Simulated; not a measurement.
# Cs3Mn: one candidate structure

Where does Cs3Mn go from the start given, A15 type (Pm-3n, No. 223)?

Program: an electronic-structure code. Level of theory: DFT PBE, scalar-relativistic, plane waves, PAW. These are calculated values, not measurements.

**1. The structure to begin with**

It takes space group Pm-3n (No. 223, cubic). Conventional cell: a = 6.765 Å, b = 6.765 Å, c = 6.765 Å, α = 90.00°, β = 90.00°, γ = 90.00°. Cs (site symmetry -4m2) has 2 Cs at 3.38 Å and 4 Mn at 3.78 Å as nearest neighbours. Mn (site symmetry m-3) is surrounded by 12 Cs at 3.78 Å.

As a file:

```xyz
8
Lattice="6.7655 0.0000 0.0000 0.0000 6.7655 0.0000 0.0000 0.0000 6.7655" Properties=species:S:1:pos:R:3 pbc="T T T"
Cs    0.0000    3.3827    1.6914
Cs    0.0000    3.3827    5.0741
Cs    1.6914    0.0000    3.3827
Cs    5.0741    0.0000    3.3827
Cs    3.3827    5.0741    0.0000
Cs    3.3827    1.6914    0.0000
Mn    0.0000    0.0000    0.0000
Mn    3.3827    3.3827    3.3827
```

**2. Probe: one point at the start**

Contents of input.yaml:

```yaml
crystal:
  lattice:
    - [6.7654639564, 0.0, 0.0]
    - [0.0, 6.7654639564, 0.0]
    - [0.0, 0.0, 6.7654639564]
  atoms:
    - { symbol: Cs, position: [0.0, 0.5, 0.25] }
    - { symbol: Cs, position: [0.0, 0.5, 0.75] }
    - { symbol: Cs, position: [0.25, 0.0, 0.5] }
    - { symbol: Cs, position: [0.75, 0.0, 0.5] }
    - { symbol: Cs, position: [0.5, 0.75, 0.0] }
    - { symbol: Cs, position: [0.5, 0.25, 0.0] }
    - { symbol: Mn, position: [0.0, 0.0, 0.0], spin: 4.0 }
    - { symbol: Mn, position: [0.5, 0.5, 0.5], spin: 4.0 }
basis:
  ecutwfc: 420
kpoints:
  mp_grid: { grid: [4, 4, 4] }
hamiltonian:
  xc: pbe
scf:
  occupations: { method: gaussian, width: 0.1 }
  lower_state_search: "off"
output:
  forces: true
  stress: true
  eigenvalues: true
  populations: true
magnetization:
  spin_polarized: true
```

On the command line:

```console
$ dft run input.yaml --threads 1 --pin off --max-ram 2560MiB --backend cpu --events-out ev --progress --plain --runs-dir out
```

The log of the run:

```text
Warning: RAYON_NUM_THREADS=1 ignored (pool sized by the plan → 1); use --threads N
Engine: dft, x86_64-unknown-linux-gnu
Pseudopotentials: kind: paw
Pseudopotential: Cs, paw, valence charge 9, recommended cutoff 420 eV (normal), Cs.paw
Pseudopotential: Mn, paw, valence charge 15, recommended cutoff 420 eV (normal), Mn.paw
Functional definition: PBE
  parameter kappa = 0.804
  parameter beta = 0.06672455060314922
  exchange = pbe_x(kappa = kappa, mu = beta*pi^2/3)
  correlation = pbe_c(beta = beta)
Crystal: 8 atoms, lattice volume = 309.665 Å³
Basis set: ecut = 420 eV, 6031 PW (Γ), exchange–correlation on 96×96×96 points (8 copies of the dense FFT grid, shifted against one another)
Bands: 56, of which v1, the nominal top of the filled ones, is band 42 counted from 1 (41 counted from 0)
Symmetry: 48 space group operations
Space group: Pm-3n (ITA 223), of the structure as read, at distance tolerance 6.8e-5 Å
Magnetic group: BNS 223.104 (UNI 1606), of the structure as read, at distance tolerance 6.8e-5 Å
k-points: 10 of 64
Non-local potential: Cs, projectors of the file, l = 0: 3, l = 1: 2, l = 2: 2, l = 3: 2
Non-local potential: Mn, projectors of the file, l = 0: 3, l = 1: 2, l = 2: 3, l = 3: 1
PAW form: soft (Blöchl's): semilocal exchange-correlation on the pseudo side does not see the compensation charge
PAW one-centre angular grid: Cs, 194 points (default); XC on 64 Gauss nodes
PAW one-centre angular grid: Mn, 590 points (default); XC on 64 Gauss nodes
Initial density: superposition of atomic densities (chi_scale 0.1, normalization cell, long waves kept (reshape's long-wave potential 0.00 eV rms))
Starting moments: Σ|m| = 8 μB on 2 of 8 sites
Initial wavefunctions: pseudopotential atomic-orbital guess
Functional: x = pbe(κ = 0.804, μ = 0.2195149727645171), c = pbe(β = 0.06672455060314922)
iter 1 solved again at ethr=1.48e-3 eV; its pass at ethr=3.10e-3 eV (dr2=1.25e0 eV) is discarded
SCF iter   1: F=—  HF=-41813.705021 eV  |F-HF|=—  |Δ(HF+E_count)|=         —  Δρ=1.72e-2 (↑4.72e-3 ↓1.72e-2)  dr2=1.36e0  dr2_m=2.05e-1  M=8.414 μB ∫|m|=9.436 μB  β_m=0.30  ethr=1.48e-3  ⟨swp⟩=1.0  Hψ=6983  notcnv=0
Mixer restart at iter 1: flushing history
preconditioner: auto → Kerker (q_TF=auto, 2.195 Å⁻¹)  [metal: Δε(μ)=0.037 eV  Ē_g=8.356 eV  σ=0.100 eV  W_gap=0.20  n_scr=56 (ndim 8)  ℏωp=15.8 eV  f_vac=0.000  D(μ)=10.09/eV (n_scr^D=80)]
spin=Collinear: Kerker preconditioning applied to the charge; magnetization (m = ρ↑ − ρ↓) channel mixes plain (no charge-response kernel on spin).
spin-set hold released at iteration 1 (the charge has settled, or the pull on large starting moments outlasts its swing): the magnetisation degrees of freedom join the quasi-Newton model from the next iteration; the mixer history was flushed
SCF iter   2: F=—  HF=-41813.657413 eV  |F-HF|=—  |Δ(HF+E_count)|=   4.76e-2  Δρ=8.67e-3 (↑8.67e-3 ↓6.62e-3)  dr2=7.80e-1  dr2_m=7.03e-3  M=7.624 μB ∫|m|=8.940 μB  β_m=0.26  ethr=1.48e-3  ⟨swp⟩=2.8  Hψ=1697  notcnv=0
SCF iter   3: F=—  HF=-41813.636291 eV  |F-HF|=—  |Δ(HF+E_count)|=   2.11e-2  Δρ=5.52e-3 (↑4.60e-3 ↓5.52e-3)  dr2=1.21e-1  dr2_m=5.35e-2  M=7.957 μB ∫|m|=9.307 μB  β_m=0.17  ethr=9.29e-4  ⟨swp⟩=2.5  Hψ=1561  notcnv=0  defer=15
SCF iter   4: F=—  HF=-41813.663969 eV  |F-HF|=—  |Δ(HF+E_count)|=   2.77e-2  Δρ=3.47e-3 (↑3.47e-3 ↓2.93e-3)  dr2=6.08e-2  dr2_m=1.91e-2  M=7.806 μB ∫|m|=9.385 μB  β_m=0.44  ethr=1.44e-4  ⟨swp⟩=2.0  Hψ=1398  notcnv=0  defer=18
SCF iter   5: F=—  HF=-41813.698557 eV  |F-HF|=—  |Δ(HF+E_count)|=   3.46e-2  Δρ=5.91e-4 (↑4.61e-4 ↓5.91e-4)  dr2=3.11e-3  dr2_m=2.64e-4  M=7.548 μB ∫|m|=9.682 μB  β_m=0.72  ethr=7.23e-5  ⟨swp⟩=2.4  Hψ=2067  notcnv=0  defer=18
SCF iter   6: F=—  HF=-41813.701687 eV  |F-HF|=—  |Δ(HF+E_count)|=   3.13e-3  Δρ=3.25e-4 (↑1.78e-4 ↓3.25e-4)  dr2=5.46e-4  dr2_m=1.09e-4  M=7.462 μB ∫|m|=9.768 μB  β_m=0.86  ethr=3.70e-6  ⟨swp⟩=2.4  Hψ=1918  notcnv=0  defer=19
SCF iter   7: F=—  HF=-41813.702842 eV  |F-HF|=—  |Δ(HF+E_count)|=   1.16e-3  Δρ=2.45e-4 (↑9.83e-5 ↓2.45e-4)  dr2=3.92e-4  dr2_m=2.65e-5  M=7.385 μB ∫|m|=9.826 μB  β_m=0.93  ethr=6.50e-7  ⟨swp⟩=2.0  Hψ=1690  notcnv=0  defer=19
SCF iter   8: F=—  HF=-41813.702973 eV  |F-HF|=—  |Δ(HF+E_count)|=   1.31e-4  Δρ=9.74e-5 (↑5.29e-5 ↓9.74e-5)  dr2=5.58e-5  dr2_m=3.89e-6  M=7.349 μB ∫|m|=9.832 μB  β_m=0.96  ethr=4.67e-7  ⟨swp⟩=2.0  Hψ=1312  notcnv=0  defer=19
SCF iter   9: F=—  HF=-41813.702936 eV  |F-HF|=—  |Δ(HF+E_count)|=   3.69e-5  Δρ=1.93e-5 (↑8.06e-6 ↓1.93e-5)  dr2=1.13e-6  dr2_m=3.92e-7  M=7.341 μB ∫|m|=9.840 μB  β_m=0.98  ethr=6.64e-8  ⟨swp⟩=2.4  Hψ=1600  notcnv=0  defer=37
SCF iter  10: F=—  HF=-41813.702938 eV  |F-HF|=—  |Δ(HF+E_count)|=   2.34e-6  Δρ=1.37e-5 (↑4.71e-6 ↓1.37e-5)  dr2=1.26e-6  dr2_m=7.18e-8  M=7.338 μB ∫|m|=9.842 μB  β_m=0.99  ethr=1.35e-9  ⟨swp⟩=2.3  Hψ=1916  notcnv=0  defer=37
SCF iter  11: F=-41813.702938 eV  HF=-41813.702938 eV  |F-HF|=6.42e-9  |Δ(HF+E_count)|=   1.25e-7  Δρ=1.52e-6 (↑1.28e-6 ↓1.52e-6)  dr2=2.47e-8  dr2_m=2.65e-9  M=7.337 μB ∫|m|=9.843 μB  ethr=1.19e-10  ⟨swp⟩=8.8  Hψ=4938  notcnv=0
SCF 1 converged in 11 iterations: F = -41813.702938 eV  dr2 = 2.47e-8
SCF converged after 11 iterations
Magnetization: 7.3370 μB (45.6685 up, 38.3315 down)
Absolute magnetization: 9.8432 μB (∫|ρ↑−ρ↓|, with the PAW one-centre terms)
Spin contamination: 1.2384 ħ² per cell (⟨S²⟩ above its minimum at these occupations)
Per-site moments (μB) at R_I (Å): [(-0.05764354980092435, 1.3953769410074999), (-0.05764354980092446, 1.3953769410074999), (-0.057643549800923524, 1.3953769410074999), (-0.0576435498009245, 1.3953769410074999), (-0.05764354980092383, 1.3953769410074999), (-0.057643549800924135, 1.3953769410074999), (4.274935270235886, 1.560078847164242), (4.274935270235882, 1.5600788471642422)]
Free energy (F): -41813.702938 eV
Harris-Foulkes:  -41813.702938 eV  (|F-HF|=6.42e-9)
Internal energy: -41813.664017 eV  (E = F + TS)
E sigma→0 (E₀):  -41813.683478 eV
Entropy (-TS):   -0.038921 eV (-4.865 meV/atom)
Fermi energy:    8.660992 eV
--- Per-component energies (eV) ---
  E_band       = -867.157686
  E_kinetic    = 1465.231057
  E_local      = -6979.360294  (includes V_loc(G=0)·N_el)
  E_nonlocal   = 689.389710
  E_hartree    = 2873.751552
  E_xc         = -1270.291509
  E_vxc        = -1046.653731  (∫ρ·V_xc dr)
  E_paw        = -33014.398045  (= ΣΔE_a)
  E_vpaw       = -743.269891  (= ΣTr[D̂ρ^β])
  E_aug_tail   = -0.000027  (compensation charges beyond the density's cutoff)
  E_ewald      = -5577.986462
  E_smearing   = -0.038921  (= −TS)
  E_closure    = 0.000000  (closes the sum)
  Σ components = -41813.702938   (vs F -41813.702938, Δ=0.00e0)
--- Forces (eV/Å), atoms counted from 1 ---
  atom   1  Cs     0.00000000     0.00000000     0.00000000
  atom   2  Cs     0.00000000     0.00000000     0.00000000
  atom   3  Cs     0.00000000    -0.00000000    -0.00000000
  atom   4  Cs     0.00000000     0.00000000     0.00000000
  atom   5  Cs     0.00000000     0.00000000     0.00000000
  atom   6  Cs    -0.00000000     0.00000000     0.00000000
  atom   7  Mn     0.00000000     0.00000000    -0.00000000
  atom   8  Mn     0.00000000     0.00000000     0.00000000
  max |Σ_I F_I| component: 1.27e-17 eV/Å
--- Stress (GPa, compression-positive) ---
        5.465899       0.000000       0.000000
        0.000000       5.465899       0.000000
        0.000000       0.000000       5.465899
  P = ⅓ Tr σ = 5.4659 GPa (54.659 kbar)
--- Band table (eV; the first three rows and the last of 20) ---
  k-point 0 ↑: bands = ["-72.9871", "-72.9871", "-41.7451", "-41.7451", "-41.7451", "-41.7451", "-41.7451", "-41.7451", "-15.1484", "-14.9521", "-14.9521", "-14.5386", "-14.5386", "-14.5386", "-3.3817", "-3.3817", "-3.0726", "-2.3893", "-2.3893", "-2.3893", "-1.5491", "-1.5491", "-1.5491", "-1.4078", "-1.4078", "-1.4078", "-1.2192", "-1.2192", "-1.2192", "-0.2366", "-0.2366", "-0.2366", "5.1957", "5.7009", "5.7009", "5.7726", "5.7726", "5.7838", "5.7838", "5.7838", "5.7892", "5.7892", "5.7892", "5.9570", "8.4989", "8.4989", "8.4989", "8.8976", "8.8976", "8.8976", "9.9898", "9.9898", "10.2109", "10.2464", "10.7942", "10.7942"]
  k-point 1 ↑: bands = ["-72.9871", "-72.9871", "-41.7451", "-41.7451", "-41.7451", "-41.7451", "-41.7451", "-41.7451", "-15.1113", "-14.9756", "-14.9058", "-14.6110", "-14.5385", "-14.5385", "-3.3686", "-3.2885", "-2.8650", "-2.3851", "-2.3851", "-2.2252", "-1.6436", "-1.6436", "-1.5542", "-1.5033", "-1.2817", "-1.2817", "-1.2703", "-1.2530", "-1.2530", "-0.8076", "-0.2393", "-0.2393", "5.4930", "5.6925", "5.7411", "5.7445", "5.7445", "5.7557", "5.7674", "5.7824", "5.7857", "5.7880", "5.7880", "5.9187", "8.2858", "8.7200", "8.7200", "8.9821", "9.0881", "9.0881", "9.6248", "10.4208", "10.4285", "10.4582", "10.4769", "10.4769"]
  k-point 2 ↑: bands = ["-72.9871", "-72.9871", "-41.7451", "-41.7451", "-41.7451", "-41.7451", "-41.7451", "-41.7451", "-15.0369", "-15.0369", "-14.7711", "-14.7711", "-14.5384", "-14.5384", "-3.3296", "-3.3296", "-2.3831", "-2.3831", "-1.9565", "-1.9565", "-1.8770", "-1.8770", "-1.6750", "-1.6750", "-1.3894", "-1.3894", "-1.3323", "-1.3323", "-1.1705", "-1.1705", "-0.2422", "-0.2422", "5.7046", "5.7046", "5.7097", "5.7097", "5.7438", "5.7438", "5.7817", "5.7817", "5.7888", "5.7888", "5.8989", "5.8989", "8.2847", "8.2847", "9.1001", "9.1001", "9.1393", "9.1393", "10.4221", "10.4221", "10.5681", "10.5681", "10.7429", "10.7429"]
  k-point 9 ↓: bands = ["-68.7544", "-68.7544", "-37.5886", "-37.5886", "-37.5886", "-37.5886", "-37.5886", "-37.5886", "-14.8235", "-14.8235", "-14.8235", "-14.8235", "-14.8235", "-14.8235", "-2.3911", "-2.3911", "-2.2050", "-2.2050", "-2.2050", "-2.2050", "-2.2050", "-2.2050", "-1.5362", "-1.5362", "-1.5362", "-1.5362", "-1.5362", "-1.5362", "-1.3914", "-1.3914", "-1.3914", "-1.3914", "7.3395", "7.3395", "8.6237", "8.6237", "8.6237", "8.6237", "8.6237", "8.6237", "8.9624", "8.9624", "8.9624", "8.9624", "9.0995", "9.0995", "9.0995", "9.0995", "9.0995", "9.0995", "10.5951", "10.5951", "10.5951", "10.5951", "10.5951", "10.5951"]
--- Löwdin populations: 8 sites ---
  site symbol       q [e]    m [muB]
     0     Cs      8.5322    -0.0789
     1     Cs      8.5322    -0.0789
     2     Cs      8.5322    -0.0789
     3     Cs      8.5322    -0.0789
     4     Cs      8.5322    -0.0789
     5     Cs      8.5322    -0.0789
     6     Mn     15.1564     4.3390
     7     Mn     15.1564     4.3390
  spilling = 0.029686 (of n_electrons = 84.000000)
```

Wall time 11 s (1 thread of AMD EPYC 9R45 (Zen 5), shared host); peak memory 0.8 GiB.

Site by site:

```
atom  moment in the atom's sphere (μB)  Löwdin electrons
 Cs1                             -0.06              8.53
 Cs2                             -0.06              8.53
 Cs3                             -0.06              8.53
 Cs4                             -0.06              8.53
 Cs5                             -0.06              8.53
 Cs6                             -0.06              8.53
 Mn7                              4.27             15.16
 Mn8                              4.27             15.16
```

The Löwdin counts miss 2.49 of the 84 electrons, which the atomic orbitals do not span, so they are no charges.

Read-out: pressure 5.5 GPa, largest force 0.00 eV/Å, gap on this mesh none (metal). With stress or forces this large, a rough relaxation on a coarse mesh goes ahead of the careful one.

[end of part 1 of 4]
